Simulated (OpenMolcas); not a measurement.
**Tc⁵⁺ among point charges: CASSCF and CASPT2 levels and susceptibility**

Aim: the splitting of the states of Tc⁵⁺ in the field of 6 point charges, its lowest levels with spin-orbit coupling and its magnetic susceptibility.

Method: state-averaged CASSCF and CASPT2, spin-orbit coupling by RASSI with atomic mean-field integrals. Code: OpenMolcas 26.06.

## 1. Starting point

- Species: Tc⁵⁺ (technetium, Z = 43, 38 electrons)
- Basis: ANO-RCC-VDZP [6s5p3d1f], 43 functions
- Scalar Hamiltonian: DKH2, point nucleus
- Inactive shells: 1s 2s 2p 3s 3p 3d 4s 4p
- Active space: 2 electrons in 5 orbitals (4d)
- Some configurations of this space: 4d2
- Orbitals: optimised for each spin and parity, averaged over all roots

Outer shells as boxes (Hund's rule):

4d2
```
4d [↑ ][↑ ][  ][  ][  ]
```

The ion sits among 6 point charges of -1.7 e arranged as a tetragonal octahedron (D4h), 1.78 Å from the ion, with the axial distance 1.851 Å.

The work runs as a chain of OpenMolcas steps in one folder; each step below is one input file. Labels, J, g values, rates, χT and fits are worked out afterwards by a script from the matrices that RASSI stores. The input lists half of the charges; inversion (Group=XYZ) makes the rest.

## 2. GATEWAY and SEWARD: basis and integrals

a.inp

```
&GATEWAY
Coord
1

Tc 0.0 0.0 0.0
Basis=ANO-RCC-VDZP
Group=XYZ
NoMove
AngMom=0.0 0.0 0.0
AMFI
XField
3 Angstrom 0
1.780000 0.000000 0.000000 -1.700000
0.000000 1.780000 0.000000 -1.700000
0.000000 0.000000 1.851200 -1.700000
&SEWARD
```

On the command line:

```
OMP_NUM_THREADS=1 MOLCAS_MEM=1689 MOLCAS_PROJECT=a pymolcas a.inp > a.log
```

Output:

```text
Basis set label: TC.ANO-RCC...6S5P3D1F.

      Electronic valence basis set:
      ------------------
      Associated Effective Charge  43.000000 au
      Associated Actual Charge     43.000000 au
      Nuclear Model: Point charge

      Shell  nPrim  nBasis  Cartesian Spherical Contaminant
         s      21       6        X
         p      18       5        X
         d      13       3                 X
         f       6       1                 X
                  Relativistic Douglas-Kroll-Hess integrals:
                    - DKH order of Hamiltonian: 2
                    - DKH order of Properties : 0
                  Atomic mean-field integrals
```

## 3. Reference wave functions, triplets of even parity, 10 roots

a.inp

```
&RASSCF
FileOrb=start.orb
Symmetry=1
Spin=3
nActEl=2 0 0
Inactive=9 9
Ras2=5 0
CIRoot=10 10 1
SDav=10
CIMx=300
Iter=120 100
PrWF=0.3
OrbListing=Nothing
MaxOrb=0
>>> COPY $Project.JobIph JOB001
```

start.orb holds the contracted functions of the basis, ordered by shell, or the orbitals of the step before.

Output:

```text
Wave function specifications:
      -----------------------------

      Number of closed shell electrons          36
      Number of electrons in active shells       2
      Max number of holes in RAS1 space          0
      Max nr of electrons in RAS3 space          0
      Number of inactive orbitals               18
      Number of active orbitals                  5
      Number of secondary orbitals              20
      Spin quantum number                      1.0
      State symmetry                             1
Orbital specifications:
      -----------------------

      Symmetry species                           1   2
                                                ag  au
      Frozen orbitals                            0   0
      Inactive orbitals                          9   9
      Active orbitals                            5   0
      RAS1 orbitals                              0   0
      RAS2 orbitals                              5   0
      RAS3 orbitals                              0   0
      Secondary orbitals                         7  13
      Deleted orbitals                           0   0
      Number of basis functions                 21  22
      Number of CSFs                            10
      Number of root(s) required                10
      Iter CI   SX   CI       RASSCF       Energy    max ROT     max BLB   max BLB  Level Ln srch  Step   QN
          iter iter root      energy       change     param      element    value   shift minimum  type update
 Nr of preliminary CI iterations:   1
      Total energies have been shifted. Add                -4000.00 au
        1   1    7    0  -291.71359974    0.00E+00   2.72E-01*   7  13 2 -4.42E-01*  0.18   0.00    SX    NO
        2   1    7    0  -292.02858865   -3.15E-01*  3.10E-02    4  10 1 -5.24E-02*  0.25   0.00    SX    NO
        3   1    6    0  -292.03250434   -3.92E-03*  3.23E-03    9  15 2  5.12E-03*  0.25   0.00    SX    NO
        4   1    5    0  -292.03254654   -4.22E-05*  2.31E-04    9  15 2  1.22E-03*  0.25   0.00    SX    NO
        5   1    4    0  -292.03254748   -9.35E-07*  5.24E-05    9  15 2  1.56E-04*  0.25   1.17    QN   YES
        6   1    3    0  -292.03254750   -2.48E-08*  3.58E-06    6  15 2 -8.08E-06   0.25   0.99    QN   YES
        7   1    3    0  -292.03254750   -6.00E-11  -3.98E-07    8  14 2 -1.37E-06   0.25   1.02    QN   YES
      Convergence after  7 iterations
        8   1    3    0  -292.03254750    1.82E-12  -3.98E-07    8  14 2 -1.40E-07   0.25   1.02    QN   YES
      Natural orbitals and occupation numbers for root  1
      sym 1:   0.051425   0.948575  -0.000000   0.948575   0.051425
      Natural orbitals and occupation numbers for root  2
      sym 1:   0.979781   0.020219   0.020219   0.979781   0.000000
      Natural orbitals and occupation numbers for root  3
      sym 1:   0.979781   0.979781  -0.000000   0.020219   0.020219
::    RASSCF root number  1 Total energy:  -4292.08916723
::    RASSCF root number  2 Total energy:  -4292.08453117
::    RASSCF root number  3 Total energy:  -4292.08453117
::    RASSCF root number  4 Total energy:  -4292.04458096
::    RASSCF root number  5 Total energy:  -4292.04102558
::    RASSCF root number  6 Total energy:  -4292.04102558
::    RASSCF root number  7 Total energy:  -4291.99162264
::    RASSCF root number  8 Total energy:  -4291.98780728
::    RASSCF root number  9 Total energy:  -4291.98780728
::    RASSCF root number 10 Total energy:  -4291.97337614
```

## 4. CASSCF: singlets of even parity, 15 roots

a.inp

```
&RASSCF
FileOrb=start.orb
Symmetry=1
Spin=1
nActEl=2 0 0
Inactive=9 9
Ras2=5 0
CIRoot=15 15 1
SDav=15
CIMx=300
Iter=120 100
PrWF=0.3
OrbListing=Nothing
MaxOrb=0
>>> COPY $Project.JobIph JOB002
```

On the command line:

```
OMP_NUM_THREADS=1 MOLCAS_MEM=1689 MOLCAS_PROJECT=a pymolcas a.inp > a.log
```

Output:

```text
Wave function specifications:
      -----------------------------

      Number of closed shell electrons          36
      Number of electrons in active shells       2
      Max number of holes in RAS1 space          0
      Max nr of electrons in RAS3 space          0
      Number of inactive orbitals               18
      Number of active orbitals                  5
      Number of secondary orbitals              20
      Spin quantum number                      0.0
      State symmetry                             1
Orbital specifications:
      -----------------------

      Symmetry species                           1   2
                                                ag  au
      Frozen orbitals                            0   0
      Inactive orbitals                          9   9
      Active orbitals                            5   0
      RAS1 orbitals                              0   0
      RAS2 orbitals                              5   0
      RAS3 orbitals                              0   0
      Secondary orbitals                         7  13
      Deleted orbitals                           0   0
      Number of basis functions                 21  22
      Number of CSFs                            15
      Number of root(s) required                15
      Iter CI   SX   CI       RASSCF       Energy    max ROT     max BLB   max BLB  Level Ln srch  Step   QN
          iter iter root      energy       change     param      element    value   shift minimum  type update
 Nr of preliminary CI iterations:   1
      Total energies have been shifted. Add                -4000.00 au
        1   1    5    0  -291.96668628    0.00E+00  -8.42E-03   13  20 1 -3.55E-03*  0.25   0.00    SX    NO
        2   1    5    0  -291.96688315   -1.97E-04*  3.14E-04    9  14 2 -2.15E-03*  0.24   0.00    SX    NO
        3   1    4    0  -291.96688618   -3.03E-06*  1.11E-04    4  12 1 -1.51E-04*  0.24   0.00    SX    NO
        4   1    4    0  -291.96688625   -6.97E-08* -1.18E-05    8  13 2 -4.65E-05   0.24   0.00    SX    NO
        5   1    3    0  -291.96688625   -1.79E-09  -3.80E-06    8  13 2 -4.53E-06   0.24   1.17    QN   YES
      Convergence after  5 iterations
        6   1    3    0  -291.96688625   -4.82E-11  -3.80E-06    5  13 2  3.11E-07   0.24   1.17    QN   YES
      Natural orbitals and occupation numbers for root  1
      sym 1:   0.926038   0.073962   0.073962   0.926038  -0.000000
      Natural orbitals and occupation numbers for root  2
      sym 1:   0.980187  -0.000000   0.019813   0.980187   0.019813
      Natural orbitals and occupation numbers for root  3
      sym 1:   0.946366   0.946366   0.000000   0.053634   0.053634
::    RASSCF root number  1 Total energy:  -4292.02764522
::    RASSCF root number  2 Total energy:  -4292.02558987
::    RASSCF root number  3 Total energy:  -4292.02160247
::    RASSCF root number  4 Total energy:  -4292.02160247
::    RASSCF root number  5 Total energy:  -4292.01793302
::    RASSCF root number  6 Total energy:  -4291.97129060
::    RASSCF root number  7 Total energy:  -4291.97026448
::    RASSCF root number  8 Total energy:  -4291.97026448
::    RASSCF root number  9 Total energy:  -4291.96632269
::    RASSCF root number 10 Total energy:  -4291.95742121
::    RASSCF root number 11 Total energy:  -4291.95742121
::    RASSCF root number 12 Total energy:  -4291.94437334
::    RASSCF root number 13 Total energy:  -4291.91895854
::    RASSCF root number 14 Total energy:  -4291.91875099
::    RASSCF root number 15 Total energy:  -4291.81385319
```

## 5. State interaction with spin-orbit coupling

a.inp

```
&RASSI
NrOfJobIphs=2 10 15
1 2 3 4 5 6 7 8 9 10
1 2 3 4 5 6 7 8 9 10 11 12 13 14 15
IphNames
JOB001
JOB002
EJob
SpinOrbit
DIPRint=1.0
SOCoupling=1000.0
Subsets=2
Property=9
'ANGMOM' 1 'ANGMOM' 2 'ANGMOM' 3 'MLTPL  1' 1 'MLTPL  1' 2 'MLTPL  1' 3
'AMFI' 1 'AMFI' 2 'AMFI' 3
SOProperty=3
'ANGMOM' 1 'ANGMOM' 2 'ANGMOM' 3
```

On the command line:

```
OMP_NUM_THREADS=1 MOLCAS_MEM=1689 MOLCAS_PROJECT=a pymolcas a.inp > a.log
```

Output:

```text
SPIN-FREE ENERGIES:
  (Shifted by EMIN (a.u.) =      -4292.0891672274)

 SF State       Relative EMIN(au)   Rel lowest level(eV)    D:o, cm**(-1)      L_eff

     1             0.0000000000        0.0000000000              0.0000         2.9
     2             0.0046360528        0.1261534242           1017.4960         2.9
     3             0.0046360528        0.1261534242           1017.4960         2.9
     4             0.0445862625        1.2132540108           9785.5535         3.0
     5             0.0481416498        1.3100010261          10565.8708         3.0
     6             0.0481416498        1.3100010261          10565.8708         3.0
    11             0.0615220116        1.6740992201          13502.5208         2.7
    12             0.0635773585        1.7300280580          13953.6173         3.0
    13             0.0675647577        1.8385307182          14828.7503         2.7
    14             0.0675647577        1.8385307182          14828.7503         2.7
    15             0.0712342058        1.9383814877          15634.1011         3.0
     7             0.0975445909        2.6543235399          21408.5631         3.0
     9             0.1013599425        2.7581445461          22245.9360         1.1
     8             0.1013599425        2.7581445461          22245.9360         1.1
    10             0.1157910917        3.1508361199          25413.2072         1.2
    16             0.1178766295        3.2075864944          25870.9298         3.5
    17             0.1189027425        3.2355084528          26096.1356         3.7
    18             0.1189027425        3.2355084528          26096.1356         3.7
    19             0.1228445386        3.3427701873          26961.2598         3.7
    20             0.1317460141        3.5849916765          28914.9079         3.9
    21             0.1317460141        3.5849916765          28914.9079         3.9
    22             0.1447938896        3.9400424569          31778.5856         4.0
    23             0.1702086874        4.6316143360          37356.4889         3.3
    24             0.1704162421        4.6372621864          37402.0419         3.3
    25             0.2753140342        7.4916765238          60424.4462         1.3
     Dipole printing threshold changed to   1.00000000E+00
Eigenvalues of complex Hamiltonian:
   -----------------------------------
  (Shifted by EMIN (a.u.) =      -4292.0891672274)

 SO State       Relative EMIN(au)   Rel lowest level(eV)    D:o, cm**(-1)     J-value

     1            -0.0045371499        0.0000000000              0.0000         2.3
     2            -0.0031279005        0.0383476317            309.2945         2.4
     3            -0.0031279005        0.0383476317            309.2945         2.4
     4            -0.0009042472        0.0988563191            797.3300         1.8
     5             0.0002708127        0.1308313292           1055.2258         2.0
     6             0.0059858274        0.2863448005           2309.5266         2.8
     7             0.0059858274        0.2863448005           2309.5266         2.8
     8             0.0072508502        0.3207678236           2587.1670         2.4
     9             0.0102630081        0.4027328162           3248.2592         3.0
    10             0.0426553574        1.2841735440          10357.5581         2.5
    11             0.0426553574        1.2841735439          10357.5581         2.5
    12             0.0434195849        1.3049692352          10525.2867         2.4
    13             0.0438752626        1.3173688555          10625.2964         2.5
    14             0.0485514825        1.4446152828          11651.6080         2.9
    15             0.0485514825        1.4446152828          11651.6080         2.9
    16             0.0487032105        1.4487440118          11684.9085         3.1
    17             0.0499708268        1.4832376088          11963.1181         2.3
    18             0.0505143116        1.4980265831          12082.3992         2.6
    19             0.0629583915        1.8366472468          14813.5591         2.3
    20             0.0639041149        1.8623816937          15021.1214         2.1
    21             0.0684059158        1.9848819355          16009.1525         2.2
    22             0.0684059158        1.9848819355          16009.1525         2.2
    23             0.0704657530        2.0409329621          16461.2345         2.5
    24             0.0973053305        2.7712750703          22351.8408         2.6
    25             0.0973053305        2.7712750704          22351.8408         2.6
    26             0.0974094005        2.7741069606          22374.6816         2.9
    27             0.0978634832        2.7864631788          22474.3412         0.7
    28             0.0992287242        2.8236132812          22773.9770         1.0
    29             0.1014757764        2.8847586867          23267.1479         1.4
    30             0.1014757764        2.8847586867          23267.1479         1.4
    31             0.1034576469        2.9386881283          23702.1182         1.3
    32             0.1043266360        2.9623345271          23892.8393         1.2
    33             0.1157900478        3.2742698535          26408.7674         1.9
    34             0.1157900478        3.2742698536          26408.7674         1.9
    35             0.1162510977        3.2868156596          26509.9561         2.2
    36             0.1200452966        3.3900610734          27342.6865         2.9
    37             0.1207594535        3.4094942700          27499.4258         3.2
    38             0.1207594535        3.4094942701          27499.4258         3.2
    39             0.1241631370        3.5021132171          28246.4480         2.9
    40             0.1324718138        3.7282038322          30069.9918         3.2
    41             0.1324718138        3.7282038321          30069.9918         3.2
Weights of the five most important spin-orbit-free states for each spin-orbit state.

 SO State  Total energy (au)           Spin-free states, spin, and weights
 -------------------------------------------------------------------------------------------------------
    1        -0.004537       1 1.0  0.7592    2 1.0  0.1048    3 1.0  0.1048    6 1.0  0.0126    5 1.0  0.0126
    2        -0.003128       1 1.0  0.7341    3 1.0  0.1532    2 1.0  0.0948    6 1.0  0.0056    4 1.0  0.0040
    3        -0.003128       1 1.0  0.7341    2 1.0  0.1532    3 1.0  0.0948    5 1.0  0.0056    4 1.0  0.0040
    4        -0.000904       2 1.0  0.4787    3 1.0  0.4787    4 1.0  0.0238   12 0.0  0.0084    5 1.0  0.0048
    5         0.000271       3 1.0  0.4895    2 1.0  0.4895    6 1.0  0.0071    5 1.0  0.0071   11 0.0  0.0050
    6         0.005986       2 1.0  0.7313    1 1.0  0.2517    4 1.0  0.0126    6 1.0  0.0019    5 1.0  0.0007
    7         0.005986       3 1.0  0.7313    1 1.0  0.2517    4 1.0  0.0126    5 1.0  0.0019    6 1.0  0.0007
    8         0.007251       2 1.0  0.4930    3 1.0  0.4930    6 1.0  0.0065    5 1.0  0.0065   22 0.0  0.0007
    9         0.010263       3 1.0  0.3879    2 1.0  0.3879    1 1.0  0.2197   19 0.0  0.0025   10 1.0  0.0004
   10         0.042655       4 1.0  0.7348    6 1.0  0.1748   13 0.0  0.0260   14 0.0  0.0246    7 1.0  0.0167
   11         0.042655       4 1.0  0.7348    5 1.0  0.1748   14 0.0  0.0260   13 0.0  0.0246    7 1.0  0.0167
   12         0.043420       6 1.0  0.4159    5 1.0  0.4159   11 0.0  0.1306    7 1.0  0.0186    2 1.0  0.0094
```

Time for these steps: 4.9 s (1 thread of Arm Neoverse V1, shared host).

States without spin-orbit coupling:

| state | degeneracy | E (cm-1) | free-ion L (%) |
| --- | --- | --- | --- |
| 3A2 | 1 | 0 | F (95) |
| 3E | 2 | 1017 | F (97) |
| 3B2 | 1 | 9786 | F (100) |
| 3E | 2 | 10566 | F (99) |
| 1B2 | 1 | 13503 | D (70) |
| 1B1 | 1 | 13954 | D (57) |
| 1E | 2 | 14829 | D (71) |
| 1A1 | 1 | 15634 | D (57) |
| 3B1 | 1 | 21409 | F (100) |
| 3E | 2 | 22246 | P (95) |
| 3A2 | 1 | 25413 | P (95) |
| 1B2 | 1 | 25871 | G (70) |
| 1E | 2 | 26096 | G (80) |
| 1A1 | 1 | 26961 | G (85) |
| 1E | 2 | 28915 | G (91) |
| 1A2 | 1 | 31779 | G (100) |
| 1B1 | 1 | 37356 | G (57) |
| 1A1 | 1 | 37402 | G (58) |
| 1A1 | 1 | 60424 | S (85) |

With spin-orbit coupling:

```tsv
E (cm-1)	Degeneracy	Label	2S+1	g
0.0	1	A1	3	
309.3	2	E	3	0.00 0.00 2.63
797.3	1	B1	3	
1055	1	B2	3	
2310	2	E	3	0.00 0.00 1.22
2587	1	A2	3	
3248	1	A1	3	
10358	2	E	3	0.00 0.00 2.77
10525	1	B2	3	
10625	1	B1	3	
11652	2	E	3	0.00 0.00 1.49
11685	1	B1	3	
11963	1	A2	3	
12082	1	A1	3	
14814	1	B1	1	
15021	1	B2	1	
16009	2	E	1	0.00 0.00 0.10
16461	1	A1	1	
22352	2	E	3	0.00 0.00 4.26
22375	1	B2	3	
22474	1	A1	3	
22774	1	A2	3	
23267	2	E	3	0.00 0.00 1.22
23702	1	B2	3
```

Principal g values are given for doublets only; a zero marks a field direction without first-order Zeeman splitting.

Powder χT (cm³ K/mol): 0.00 at 2 K, 0.00 at 5 K, 0.01 at 10 K, 0.01 at 20 K, 0.03 at 50 K, 0.06 at 100 K, 0.10 at 150 K, 0.14 at 200 K, 0.18 at 250 K, 0.22 at 300 K.

[end of part 1 of 2]
